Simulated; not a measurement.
# YPt3: one crystal by all-electron and frozen-core methods

Does the method matter for YPt3? The same cell, functional and mesh are run with full-potential LAPW, PAW on the default files and all-electron PAW on datasets made for the crystal.

Computed with an electronic-structure code (DFT PBE, scalar-relativistic, unless a step's input says otherwise).

### Step 1. The starting structure

It takes space group Pm-3m (No. 221, cubic). Conventional cell: a = 4.076 Å, b = 4.076 Å, c = 4.076 Å, α = 90.00°, β = 90.00°, γ = 90.00°. Around Y (site symmetry m-3m) lie 12 Pt at 2.88 Å. Pt (site symmetry 4/mmm) is surrounded by 4 Y at 2.88 Å and 8 Pt at 2.88 Å.

Coordinates:

```
CELL_PARAMETERS angstrom
4.07610 0.00000 0.00000
0.00000 4.07610 0.00000
0.00000 0.00000 4.07610
ATOMIC_POSITIONS crystal
Y 0.00000 0.00000 0.00000
Pt 0.00000 0.50000 0.50000
Pt 0.50000 0.00000 0.50000
Pt 0.50000 0.50000 0.00000
```

The geometry is a database entry used as it stands. It may stem from high pressure or temperature, or be incomplete, so it serves as a test cell.

Atoms are numbered in the order of the input: Y1, Pt2, Pt3, Pt4.

### Step 2. Full-potential LAPW

input.yaml

```yaml
crystal:
  lattice:
    - [4.0761, 0.0, 0.0]
    - [0.0, 4.0761, 0.0]
    - [0.0, 0.0, 4.0761]
  atoms:
    - { symbol: "Y", position: [0.0, 0.0, 0.0] }
    - { symbol: Pt, position: [0.0, 0.5, 0.5] }
    - { symbol: Pt, position: [0.5, 0.0, 0.5] }
    - { symbol: Pt, position: [0.5, 0.5, 0.0] }
kpoints:
  mp_grid: { grid: [8, 8, 8] }
  band_path:
    path:
      - [0.0, 0.0, 0.0]
      - [0.0, 0.5, 0.0]
      - [0.5, 0.5, 0.0]
      - [0.0, 0.0, 0.0]
      - [0.5, 0.5, 0.5]
      - [0.0, 0.5, 0.0]
      - [0.5, 0.5, 0.5]
      - [0.5, 0.5, 0.0]
    npoints: 8
scf:
  occupations: { method: fermi_dirac, width: 0.05 }
hamiltonian:
  xc: pbe
  pseudopotentials: { kind: all_electron, lapw: { basis_error: 0.0005 } }
output:
  forces: true
  stress: true
  eigenvalues: true
  populations: true
  dos: { projected: true, de: 0.2, e_range: [-14, 8] }
```

### Step 3. PAW on the default files

input.yaml: that of step 2 with these lines changed.

```diff
@@ -27,3 +27,3 @@
   xc: pbe
-  pseudopotentials: { kind: all_electron, lapw: { basis_error: 0.0005 } }
+  pseudopotentials: { kind: paw }
 output:
@@ -32,3 +32,5 @@
   eigenvalues: true
+  efg: { contact_densities: true }
   populations: true
+  bader: true
   dos: { projected: true, de: 0.2, e_range: [-14, 8] }
```

### Step 4. All-electron PAW on datasets made for the crystal

input.yaml: that of step 3 with these lines changed.

```diff
@@ -27,3 +27,3 @@
   xc: pbe
-  pseudopotentials: { kind: paw }
+  pseudopotentials: { kind: all_electron, datasets: crystal }
 output:
@@ -33,4 +33 @@
   efg: { contact_densities: true }
-  populations: true
-  bader: true
-  dos: { projected: true, de: 0.2, e_range: [-14, 8] }
```

(Steps that only read results are left out.)

Before running it: what results should come out? Wanted: pressure; gap; Bader charges.

The runs gave:

| quantity | value |
| --- | --- |
| pressure | LAPW 6.48, PAW 6.49, crystal datasets 6.49 GPa |
| gap (LAPW) | none |
| Bader charges (PAW) | Y1 +1.70, Pt2 -0.57 e |

What this shows: The pressure of 6.5 GPa pushes the cell to expand, with the atoms held in place. The count of 155 electrons in bands leaves a band partly filled, so there is no gap. Pt 5d carries the largest share, 78 %, of the projected states within 0.3 eV of the Fermi level. The projection holds only the free atom's occupied shells (Y 5s, Y 4d, Pt 6s, Pt 5d in this range). The field gradient at Pt2, the largest by crystal datasets, is -7.02 by PAW and -7.10 by crystal datasets (10²¹ V/m²), within 5 %. No spin–orbit coupling: at heavy atoms the gradients can be off by tens of per cent for that reason. In pressure, PAW differs from LAPW by +0.01 GPa. The price, with the outputs that each input asks for: 2.1 min for LAPW against 35 s for PAW, about 4 to one. Spin-orbit coupling is left out, though the cell holds Pt; in elements this heavy it can shift bands and gaps by tenths of an eV.

Cost: 3 timed runs behind this (inputs of 4 atoms) took 35 s to 2.1 min of wall time each, on one thread (processor not recorded). The program was a development build.
